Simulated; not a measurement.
# Sr3AgIrO6 (R-3c): from the listed cell to zero pressure, part 3 of 3

Aim: the volume at which the pressure of Sr3AgIrO6 (R-3c) vanishes.

DFT r²SCAN, scalar-relativistic, plane waves, PAW.

**4. Next volume, run 3**

input.yaml reads:

```yaml
crystal:
  lattice:
    - [4.7880137528, 2.7643610291, 4.000092104]
    - [-4.7880137528, 2.7643610291, 4.000092104]
    - [0.0, -5.5287220581, 4.000092104]
  atoms:
    - { symbol: Sr, position: [0.3945546907, 0.1054453093, 0.75] }
    - { symbol: Sr, position: [0.75, 0.3945546907, 0.1054453093] }
    - { symbol: Sr, position: [0.6054453093, 0.8945546907, 0.25] }
    - { symbol: Sr, position: [0.1054453093, 0.75, 0.3945546907] }
    - { symbol: Sr, position: [0.8945546907, 0.25, 0.6054453093] }
    - { symbol: Sr, position: [0.25, 0.6054453093, 0.8945546907] }
    - { symbol: Ag, position: [0.25, 0.25, 0.25] }
    - { symbol: Ag, position: [0.75, 0.75, 0.75] }
    - { symbol: Ir, position: [0.5, 0.5, 0.5], spin: 0.87 }
    - { symbol: Ir, position: [1.0, 0.0, 1.0], spin: 0.87 }
    - { symbol: O, position: [0.2742615236, 0.9392165874, 0.0740254171] }
    - { symbol: O, position: [0.0740254171, 0.2742615236, 0.9392165874] }
    - { symbol: O, position: [0.9392165874, 0.0740254171, 0.2742615236] }
    - { symbol: O, position: [0.5607834126, 0.2257384764, 0.4259745829] }
    - { symbol: O, position: [0.4259745829, 0.5607834126, 0.2257384764] }
    - { symbol: O, position: [0.2257384764, 0.4259745829, 0.5607834126] }
    - { symbol: O, position: [0.7257384764, 0.0607834126, 0.9259745829] }
    - { symbol: O, position: [0.9259745829, 0.7257384764, 0.0607834126] }
    - { symbol: O, position: [0.0607834126, 0.9259745829, 0.7257384764] }
    - { symbol: O, position: [0.4392165874, 0.7742615236, 0.5740254171] }
    - { symbol: O, position: [0.7742615236, 0.5740254171, 0.4392165874] }
    - { symbol: O, position: [0.5740254171, 0.4392165874, 0.7742615236] }
basis:
  ecutwfc: 500
  ecutrho_ratio: 4
kpoints:
  mp_grid: { grid: [4, 4, 4] }
hamiltonian:
  xc: r2scan
scf:
  occupations: { method: gaussian, width: 0.05 }
output:
  forces: true
  stress: true
  eigenvalues: true
  populations: true
magnetization:
  spin_polarized: true
relax:
  f_tol: 0.01
  max_steps: 40
  cell: { stress_tol: 0.1, fix: [volume] }
```

The run is started by

```sh
> dft run input.yaml --threads 8 --pin off --max-ram 22528MiB --backend cpu --events-out ev --progress --plain --runs-dir out
```

Output, shortened:

```text
Warning: RAYON_NUM_THREADS=8 ignored (pool sized by the plan → 8); use --threads N
[...]
Pseudopotentials: kind: paw
Pseudopotential: Sr, paw, valence charge 10, recommended cutoff 500 eV (meta_gga), Sr.paw
Pseudopotential: Ag, paw, valence charge 19, recommended cutoff 500 eV (meta_gga), Ag.paw
Pseudopotential: Ir, paw, valence charge 17, recommended cutoff 500 eV (meta_gga), Ir.paw
[...]
     8     Ir     15.4083     1.0198
     9     Ir     15.4083     1.0198
    10      O      7.0544     0.1536
    11      O      7.0544     0.1536
    12      O      7.0544     0.1536
    13      O      7.0544     0.1536
    14      O      7.0544     0.1536
    15      O      7.0544     0.1536
    16      O      7.0544     0.1536
    17      O      7.0544     0.1536
    18      O      7.0544     0.1536
    19      O      7.0544     0.1536
    20      O      7.0544     0.1536
    21      O      7.0544     0.1536
  spilling = 0.009781 (of n_electrons = 204.000000)
```

Run time: 5.5 min. Hardware: 8 threads of Intel Xeon at 2.50GHz (Skylake/Cascade Lake), shared host; peak memory 3.3 GiB.

The steps of the relaxation:

```tsv
step	energy from step 1 (meV/atom)	largest force component (eV/Å)	pressure (GPa)	volume (Å³/atom)
1	0.0	0.145	-0.31	14.439
2	-0.4	0.007	-0.84	14.439
3	-0.4	0.005	-0.84	14.439
4	-0.4	0.005	-0.84	14.439
```

Step 1 is the start. Step 4 repeats the geometry before it on a plane-wave basis chosen anew for the final cell, which leaves the energy as it was.

Read off: volume 14.439 Å³/atom, pressure -0.84 GPa, a metal on this mesh, moments in the atoms' spheres Ag 0.08; Ir 0.78; O 0.13 μB.

**5. Next volume, run 4**

input.yaml reads:

```yaml
crystal:
  lattice:
    - [4.7740682848, 2.7563096094, 3.991267514]
    - [-4.7740682848, 2.7563096094, 3.991267514]
    - [0.0, -5.5126192187, 3.991267514]
  atoms:
    - { symbol: Sr, position: [0.3940833292, 0.1059166708, 0.75] }
    - { symbol: Sr, position: [0.75, 0.3940833292, 0.1059166708] }
    - { symbol: Sr, position: [0.6059166708, 0.8940833292, 0.25] }
    - { symbol: Sr, position: [0.1059166708, 0.75, 0.3940833292] }
    - { symbol: Sr, position: [0.8940833292, 0.25, 0.6059166708] }
    - { symbol: Sr, position: [0.25, 0.6059166708, 0.8940833292] }
    - { symbol: Ag, position: [0.25, 0.25, 0.25] }
    - { symbol: Ag, position: [0.75, 0.75, 0.75] }
    - { symbol: Ir, position: [0.5, 0.5, 0.5], spin: 0.86 }
    - { symbol: Ir, position: [1.0, 0.0, 1.0], spin: 0.86 }
    - { symbol: O, position: [0.2752870908, 0.9390095244, 0.0745803081] }
    - { symbol: O, position: [0.0745803081, 0.2752870908, 0.9390095244] }
    - { symbol: O, position: [0.9390095244, 0.0745803081, 0.2752870908] }
    - { symbol: O, position: [0.5609904756, 0.2247129092, 0.4254196919] }
    - { symbol: O, position: [0.4254196919, 0.5609904756, 0.2247129092] }
    - { symbol: O, position: [0.2247129092, 0.4254196919, 0.5609904756] }
    - { symbol: O, position: [0.7247129092, 0.0609904756, 0.9254196919] }
    - { symbol: O, position: [0.9254196919, 0.7247129092, 0.0609904756] }
    - { symbol: O, position: [0.0609904756, 0.9254196919, 0.7247129092] }
    - { symbol: O, position: [0.4390095244, 0.7752870908, 0.5745803081] }
    - { symbol: O, position: [0.7752870908, 0.5745803081, 0.4390095244] }
    - { symbol: O, position: [0.5745803081, 0.4390095244, 0.7752870908] }
basis:
  ecutwfc: 500
  ecutrho_ratio: 4
kpoints:
  mp_grid: { grid: [4, 4, 4] }
hamiltonian:
  xc: r2scan
scf:
  occupations: { method: gaussian, width: 0.05 }
output:
  forces: true
  stress: true
  eigenvalues: true
  populations: true
magnetization:
  spin_polarized: true
relax:
  f_tol: 0.01
  max_steps: 40
  cell: { stress_tol: 0.1, fix: [volume] }
```

The run is started by

```sh
> dft run input.yaml --threads 8 --pin off --max-ram 22528MiB --backend cpu --events-out ev --progress --plain --runs-dir out
```

Output, shortened:

```text
Warning: RAYON_NUM_THREADS=8 ignored (pool sized by the plan → 8); use --threads N
[...]
Pseudopotentials: kind: paw
Pseudopotential: Sr, paw, valence charge 10, recommended cutoff 500 eV (meta_gga), Sr.paw
Pseudopotential: Ag, paw, valence charge 19, recommended cutoff 500 eV (meta_gga), Ag.paw
Pseudopotential: Ir, paw, valence charge 17, recommended cutoff 500 eV (meta_gga), Ir.paw
[...]
     8     Ir     15.4117     1.0146
     9     Ir     15.4117     1.0146
    10      O      7.0545     0.1542
    11      O      7.0545     0.1542
    12      O      7.0545     0.1542
    13      O      7.0545     0.1542
    14      O      7.0545     0.1542
    15      O      7.0545     0.1542
    16      O      7.0545     0.1542
    17      O      7.0545     0.1542
    18      O      7.0545     0.1542
    19      O      7.0545     0.1542
    20      O      7.0545     0.1542
    21      O      7.0545     0.1542
  spilling = 0.009794 (of n_electrons = 204.000000)
```

Run time: 5.5 min. Hardware: 8 threads of Intel Xeon at 2.50GHz (Skylake/Cascade Lake), shared host; peak memory 3.3 GiB.

Relaxation path:

```tsv
step	energy from step 1 (meV/atom)	largest force component (eV/Å)	pressure (GPa)	volume (Å³/atom)
1	0.0	0.067	0.25	14.324
2	-0.1	0.004	0.00	14.324
3	-0.1	0.001	0.00	14.324
4	-0.1	0.001	0.00	14.324
```

Step 1 is the start. Step 4 repeats the geometry before it on a plane-wave basis chosen anew for the final cell, which leaves the energy as it was.

In short: volume 14.324 Å³/atom, pressure 0.00 GPa, no gap, moments in the atoms' spheres Ag 0.08; Ir 0.78; O 0.13 μB.

**6. The runs together**

```tsv
run	functional	volume (Å³/atom)	pressure (GPa)	energy from the first of its functional (meV/atom)	k mesh
1	PBE	14.684	0.09	0.0	4×4×4
2	r2SCAN	14.684	-2.50	0.0	4×4×4
3	r2SCAN	14.439	-0.84	-2.6	4×4×4
4	r2SCAN	14.324	0.00	-2.9	4×4×4
```

The functional changes along the chain: a cheaper one finds the volume first.

**7. What came out**

The summary covers parts 1 to 3. Changes of volume or cell count from the first structure of part 1.

| quantity | value |
| --- | --- |
| volume | 14.324 Å³/atom |
| pressure | 0.00 GPa |
| conventional cell | a = 9.546 Å, b = 9.546 Å, c = 11.979 Å, α = 90.00°, β = 90.00°, γ = 120.00° |
| gap on the mesh | none (metal) |
| moments in the spheres | Ag 0.08; Ir 0.78; O 0.13 μB |

**Reading.** The volume went from 14.39 to 14.32 Å³/atom (-0.5 %), where 0.00 GPa is left. Only the order of the starting moments is followed; others weren't tried in this session. Spin–orbit coupling is left out, though the cell holds Ir; in elements this heavy it can shift levels and gaps by tenths of an eV.
